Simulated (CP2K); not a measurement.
# AM1 run of Ge2SiH5Cl (SMILES [Cl][GeH]1[SiH2][GeH2]1), part 2 of 2

CP2K 2026.2.

## Step 3: The doublet anion

molecule.xyz

```xyz
9

Cl    -2.047600     1.625400    -1.224900
Ge    -0.397300     0.329900    -1.229800
Si     0.986700     0.672600     0.538900
Ge    -0.337200    -1.114900     0.695000
H      0.171000    -0.306900    -2.545100
H      0.632500     1.821900     1.402400
H      2.441500     0.297800     0.283500
H      0.281500    -2.485600     0.412600
H     -1.642600    -0.886400     1.650400
```

calc.py

```python
import numpy as np
from ase.io import read
from ase.calculators.cp2k import CP2K

atoms = read("molecule.xyz")
atoms.set_cell([14.5, 14.3, 14.2])
atoms.center()
template = """
&FORCE_EVAL
  METHOD QUICKSTEP
  &DFT
    CHARGE -1
    MULTIPLICITY 2
    SPIN_POLARIZED T
    &QS
      METHOD AM1
      EPS_DEFAULT 1.0E-10
      &SE
        &COULOMB
          CUTOFF [angstrom] 50
          RC_RANGE [angstrom] 0
        &END COULOMB
        &EXCHANGE
          CUTOFF [angstrom] 50
          RC_RANGE [angstrom] 0
        &END EXCHANGE
      &END SE
    &END QS
    &POISSON
      PERIODIC NONE
      POISSON_SOLVER ANALYTIC
    &END POISSON
    &SCF
      SCF_GUESS ATOMIC
      EPS_SCF 1.0E-06
      MAX_SCF 100
      ADDED_MOS 4
      &DIAGONALIZATION
        ALGORITHM STANDARD
      &END DIAGONALIZATION
      &MIXING
        METHOD DIRECT_P_MIXING
        ALPHA 0.4
      &END MIXING
    &END SCF
    ! extra output
    &PRINT
      &MOMENTS
        PERIODIC F
        REFERENCE COM
        MAX_MOMENT 1
      &END MOMENTS
      &MO ON
        ENERGIES T
        OCCUPATION_NUMBERS T
        NDIGITS 6
        &EACH
          QS_SCF 0
        &END EACH
        ADD_LAST NUMERIC
      &END MO
      &HIRSHFELD OFF
      &END HIRSHFELD
    &END PRINT
  &END DFT
  ! atoms, cell and kinds
  &SUBSYS
  &END SUBSYS
&END FORCE_EVAL
"""
calc = CP2K(command="cp2k.psmp -s", label="qs", inp=template, basis_set=None, basis_set_file=None, potential_file=None, pseudo_potential=None, xc=None, cutoff=None, max_scf=None, charge=None, uks=False,
            force_eval_method=None, print_level="LOW", poisson_solver=None, stress_tensor=False)
atoms.calc = calc
e = atoms.get_potential_energy()
f = atoms.get_forces()
print(f"energy = {e:.6f} eV")
print("forces (eV/angstrom):")
for s, v in zip(atoms.get_chemical_symbols(), f):
    print(f"{s:2s} {v[0]:10.5f} {v[1]:10.5f} {v[2]:10.5f}")
```

Started as:

```
$ OMP_NUM_THREADS=1 python calc.py
```

The log of the run:

```text
energy = -692.924917 eV
forces (eV/angstrom):
Cl   -0.60420    0.47209   -0.29336
Ge   -0.08574   -0.60835   -1.20668
Si    1.97216    0.65611    0.82026
Ge   -1.30566   -0.50014    1.21760
H    -0.27362    0.25622    0.02190
H     0.33682   -0.31364   -0.18378
H    -0.94684    0.45265    0.35176
H    -0.07449   -0.11471    0.03634
H     0.98156   -0.30024   -0.76403
```

qs.out:

```text
CP2K| version string:                                       CP2K version 2026.2
 CP2K| Input file name                                                    qs.inp

 GLOBAL| Basis set file name                                           BASIS_SET
 GLOBAL| Potential file name                                           POTENTIAL
 GLOBAL| Coordinate file name                                      __STD_INPUT__
 GLOBAL| Method name                                                        CP2K
 GLOBAL| Project name                                                         qs
 GLOBAL| Run type                                                   ENERGY_FORCE
 GLOBAL| FFT library                                                       FFTW3
 GLOBAL| Diagonalization library                                       ScaLAPACK
 GLOBAL| Global print level                                                  LOW
 GLOBAL| Total number of message passing processes                             1
 GLOBAL| Number of threads for this process                                    1
 GLOBAL| CPU model name                                                  UNKNOWN

 GENERATE|  Preliminary Number of Bonds generated:                             0
 GENERATE|  Achieved consistency in connectivity generation.

 *** WARNING in qs_kind_types.F:2264 :: Information provided in the input ***
 *** file regarding BASIS for KIND <Cl> will be ignored!                  ***

 *** WARNING in qs_kind_types.F:2264 :: Information provided in the input ***
 *** file regarding BASIS for KIND <Ge> will be ignored!                  ***

 *** WARNING in qs_kind_types.F:2264 :: Information provided in the input ***
 *** file regarding BASIS for KIND <Si> will be ignored!                  ***

 *** WARNING in qs_kind_types.F:2264 :: Information provided in the input ***
 *** file regarding BASIS for KIND <H> will be ignored!                   ***

                                   2008 - 2015

 SEMIEMPIRICAL|                             Coulomb Integral cutoff/taper values
 SEMIEMPIRICAL| Cutoff [a.u.]                                             94.486
 SEMIEMPIRICAL| Taper  [a.u.]                                             94.486
 SEMIEMPIRICAL| Range  [a.u.]                                              0.000

 SEMIEMPIRICAL|                            Exchange Integral cutoff/taper values
 SEMIEMPIRICAL| Cutoff [a.u.]                                             94.486
 SEMIEMPIRICAL| Taper  [a.u.]                                             94.486
 SEMIEMPIRICAL| Range  [a.u.]                                              0.000

 TOTAL NUMBERS AND MAXIMUM NUMBERS

  Total number of            - Atomic kinds:                                   4
                             - Atoms:                                          9
                             - Shell sets:                                    13
                             - Shells:                                        13
                             - Primitive Cartesian functions:                 78
                             - Cartesian basis functions:                     21
                             - Spherical basis functions:                     21

  Maximum angular momentum of the orbital basis functions:                     1

 SCF PARAMETERS         Density guess:                                    ATOMIC
                        --------------------------------------------------------
                        max_scf:                                             100
                        max_scf_history:                                       0
                        max_diis:                                              4
                        --------------------------------------------------------
                        eps_scf:                                        1.00E-06
                        eps_scf_history:                                0.00E+00
                        eps_diis:                                       1.00E-01
                        eps_eigval:                                     1.00E-05
                        --------------------------------------------------------
                        level_shift [a.u.]:                             0.000000
                        added MOs                                         4    4
                        --------------------------------------------------------
                        Mixing method:                           DIRECT_P_MIXING
                        --------------------------------------------------------
                        No outer SCF

 Extrapolation method: initial_guess

 Spin 1

 Number of electrons:                                                         13
 Number of occupied orbitals:                                                 13
 Number of molecular orbitals:                                                17

 Spin 2

 Number of electrons:                                                         12
 Number of occupied orbitals:                                                 12
 Number of molecular orbitals:                                                16

 Number of orbital functions:                                                 21
 Number of independent orbital functions:                                     21

 SCF WAVEFUNCTION OPTIMIZATION

  Step     Update method      Time    Convergence         Total energy    Change
  ------------------------------------------------------------------------------
     1 P_Mix/Diag. 0.40E+00    0.0     0.41133381       -22.3416162196 -2.23E+01
     2 P_Mix/Diag. 0.40E+00    0.0     0.24626240       -23.2647262905 -9.23E-01
     3 P_Mix/Diag. 0.40E+00    0.0     0.14735537       -24.0192138315 -7.54E-01
     4 P_Mix/Diag. 0.40E+00    0.0     0.08809852       -24.5479102820 -5.29E-01
     5 DIIS/Diag.  0.56E-02    0.0     0.07373132       -24.8941664308 -3.46E-01
     6 DIIS/Diag.  0.18E-02    0.0     0.01322180       -25.4626419094 -5.68E-01
     7 DIIS/Diag.  0.28E-02    0.0     0.01126031       -25.4619610398  6.81E-04
     8 DIIS/Diag.  0.31E-02    0.0     0.03487414       -25.4618940445  6.70E-05
     9 DIIS/Diag.  0.11E-01    0.0     0.07567762       -25.4580680927  3.83E-03
    10 DIIS/Diag.  0.11E-02    0.0     0.00614597       -25.4635979092 -5.53E-03
    11 DIIS/Diag.  0.11E-02    0.0     0.02744551       -25.4637491912 -1.51E-04
    12 DIIS/Diag.  0.91E-03    0.0     0.02028875       -25.4642265240 -4.77E-04
    13 DIIS/Diag.  0.54E-03    0.0     0.01493467       -25.4644127509 -1.86E-04
    14 DIIS/Diag.  0.25E-03    0.0     0.01064929       -25.4644903601 -7.76E-05
    15 DIIS/Diag.  0.12E-03    0.0     0.00393340       -25.4645178698 -2.75E-05
    16 DIIS/Diag.  0.89E-04    0.0     0.00116182       -25.4645221610 -4.29E-06
    17 DIIS/Diag.  0.53E-04    0.0     0.00080877       -25.4645228759 -7.15E-07
    18 DIIS/Diag.  0.29E-04    0.0     0.00053099       -25.4645231144 -2.38E-07
    19 DIIS/Diag.  0.17E-04    0.0     0.00027573       -25.4645231731 -5.87E-08
    20 DIIS/Diag.  0.15E-04    0.0     0.00012148       -25.4645231925 -1.94E-08
    21 DIIS/Diag.  0.12E-04    0.0     0.00022770       -25.4645232091 -1.67E-08
    22 DIIS/Diag.  0.56E-05    0.0     0.00014046       -25.4645232312 -2.21E-08
    23 DIIS/Diag.  0.33E-05    0.0     0.00007994       -25.4645232391 -7.85E-09
    24 DIIS/Diag.  0.30E-05    0.0     0.00004739       -25.4645232416 -2.50E-09
    25 DIIS/Diag.  0.25E-05    0.0     0.00003864       -25.4645232426 -1.04E-09
    26 DIIS/Diag.  0.20E-05    0.0     0.00002638       -25.4645232433 -7.45E-10
    27 DIIS/Diag.  0.15E-05    0.0     0.00001520       -25.4645232438 -4.66E-10
    28 DIIS/Diag.  0.11E-05    0.0     0.00001730       -25.4645232440 -2.19E-10
    29 DIIS/Diag.  0.69E-06    0.0     0.00001348       -25.4645232442 -2.17E-10
    30 DIIS/Diag.  0.48E-06    0.0     0.00000706       -25.4645232444 -1.32E-10
    31 DIIS/Diag.  0.41E-06    0.0     0.00000389       -25.4645232444 -3.91E-11
    32 DIIS/Diag.  0.37E-06    0.0     0.00000436       -25.4645232444 -1.82E-11
    33 DIIS/Diag.  0.31E-06    0.0     0.00000551       -25.4645232444 -1.57E-11
    34 DIIS/Diag.  0.35E-06    0.0     0.00000210       -25.4645232444  1.81E-11
    35 DIIS/Diag.  0.33E-06    0.0     0.00000117       -25.4645232444 -9.66E-12
    36 DIIS/Diag.  0.31E-06    0.0     0.00000058       -25.4645232444 -4.64E-12

  *** SCF run converged in    36 steps ***

  Core-core repulsion energy [eV]:                           1110.40762726779144
  Core Hamiltonian energy [eV]:                             -1108.47859079569389
  Two-electron integral energy [eV]:                        -1389.70790640143059
  Electronic energy [eV]:                                   -1803.33254399640941

  Total energy [eV]:                                         -692.92491672861763

  Atomic reference energy [eV]:                               690.61558611262581
  Heat of formation [kcal/mol]:                               -53.25443334908504

 MO| ALPHA EIGENVALUES AND OCCUPATION NUMBERS
 MO|
 MO|  Index      Eigenvalue [a.u.]        Eigenvalue [eV]             Occupation
 MO|      1              -1.169211             -31.815842               1.000000
 MO|      2              -0.469763             -12.782897               1.000000
 MO|      3              -0.362537              -9.865137               1.000000
 MO|      4              -0.335866              -9.139367               1.000000
 MO|      5              -0.312863              -8.513429               1.000000
 MO|      6              -0.301309              -8.199033               1.000000
 MO|      7              -0.294770              -8.021097               1.000000
 MO|      8              -0.262099              -7.132071               1.000000
 MO|      9              -0.252735              -6.877282               1.000000
 MO|     10              -0.237760              -6.469782               1.000000
 MO|     11              -0.192239              -5.231090               1.000000
 MO|     12              -0.166955              -4.543078               1.000000
 MO|     13              -0.115509              -3.143167               1.000000
 MO|     14               0.121912               3.317397               0.000000
 MO|     15               0.148314               4.035825               0.000000
 MO|     16               0.164412               4.473868               0.000000
 MO|     17               0.203273               5.531331               0.000000
 MO| Sum:                                                              13.000000
 MO| E(Fermi):           -0.115509 a.u.         -3.143167 eV
 MO| Band gap:            0.237421 a.u.          6.460564 eV

 MO| BETA EIGENVALUES AND OCCUPATION NUMBERS
 MO|
 MO|  Index      Eigenvalue [a.u.]        Eigenvalue [eV]             Occupation
 MO|      1              -1.169053             -31.811543               1.000000
 MO|      2              -0.464867             -12.649688               1.000000
 MO|      3              -0.360319              -9.804783               1.000000
 MO|      4              -0.334502              -9.102266               1.000000
 MO|      5              -0.311733              -8.482697               1.000000
 MO|      6              -0.301217              -8.196529               1.000000
 MO|      7              -0.292932              -7.971093               1.000000
 MO|      8              -0.260925              -7.100131               1.000000
 MO|      9              -0.252643              -6.874761               1.000000
 MO|     10              -0.236963              -6.448092               1.000000
 MO|     11              -0.184042              -5.008047               1.000000
 MO|     12              -0.156379              -4.255280               1.000000
 MO|     13               0.108353               2.948425               0.000000
 MO|     14               0.134980               3.672981               0.000000
 MO|     15               0.155305               4.226077               0.000000
 MO|     16               0.169915               4.623611               0.000000
 MO| Sum:                                                              12.000000
 MO| E(Fermi):           -0.156379 a.u.         -4.255280 eV
 MO| Band gap:            0.264731 a.u.          7.203704 eV

 SE_DIPOLE| Dipole type                                             non-periodic
 SE_DIPOLE| Moment [a.u.]          -0.33945095      -0.40099358       0.45894213
 SE_DIPOLE| Moment [Debye]         -0.86279818      -1.01922392       1.16651443
 SE_DIPOLE| Derivative [a.u.]       0.00000000       0.00000000       0.00000000

 ENERGY| Total FORCE_EVAL ( QS ) energy [hartree]            -25.464523244440954

 -------------------------------------------------------------------------------
 -                                                                             -
 -                                T I M I N G                                  -
 -                                                                             -
 -------------------------------------------------------------------------------
 SUBROUTINE                       CALLS  ASD         SELF TIME        TOTAL TIME
                                MAXIMUM       AVERAGE  MAXIMUM  AVERAGE  MAXIMUM
 CP2K                                 1  1.0    0.063    0.063    0.202    0.202
 qs_forces                            1  2.0    0.000    0.000    0.124    0.124
 qs_energies                          1  3.0    0.000    0.000    0.120    0.120
 scf_env_do_scf                       1  4.0    0.000    0.000    0.118    0.118
 scf_env_do_scf_inner_loop           36  5.0    0.002    0.002    0.118    0.118
 qs_scf_new_mos                      36  6.0    0.000    0.000    0.086    0.086
 calculate_dm_sparse                 72  7.0    0.000    0.000    0.056    0.056
 cp_dbcsr_plus_fm_fm_t               72  8.0    0.001    0.001    0.056    0.056
 dbcsr_multiply_generic              72  9.0    0.002    0.002    0.042    0.042
 rebuild_ks_matrix                   37  6.9    0.000    0.000    0.026    0.026
 build_se_fock_matrix                37  7.9    0.000    0.000    0.026    0.026
 qs_ks_update_qs_env                 36  6.0    0.000    0.000    0.025    0.025
 make_m2s                           144 10.0    0.002    0.002    0.023    0.023
 build_fock_matrix_coulomb           37  8.9    0.005    0.005    0.020    0.020
 dbcsr_finalize                    1275 11.2    0.004    0.004    0.014    0.014
 -------------------------------------------------------------------------------

 -------------------------------------------------------------------------------
```

Run time: 1.3 s. Hardware: 1 thread of Arm Neoverse N1, shared host; peak memory 0.14 GiB.

## Step 4: Outcome

This closing draws on all 2 parts.

At AM1:

```
                                         quantity           value
                  singlet Ge2SiH5Cl: total energy    -25.35921 Eh
                 singlet Ge2SiH5Cl: dipole moment          2.97 D
                   singlet Ge2SiH5Cl: HOMO energy        -9.65 eV
                   singlet Ge2SiH5Cl: LUMO energy        -2.58 eV
                 singlet Ge2SiH5Cl: HOMO–LUMO gap         7.06 eV
             singlet Ge2SiH5Cl: heat of formation   12.8 kcal/mol
                      doublet anion: total energy    -25.46452 Eh
doublet anion: HOMO energy (highest over α and β)        -3.14 eV
 doublet anion: LUMO energy (lowest over α and β)         2.95 eV
                 doublet anion: heat of formation  -53.3 kcal/mol
vertical electron affinity (to the doublet anion)        2.866 eV
```

What this shows: At fixed nuclei the extra electron is bound by 2.87 eV (66 kcal/mol). A minimal valence basis can't be trusted even for the sign of an electron affinity.
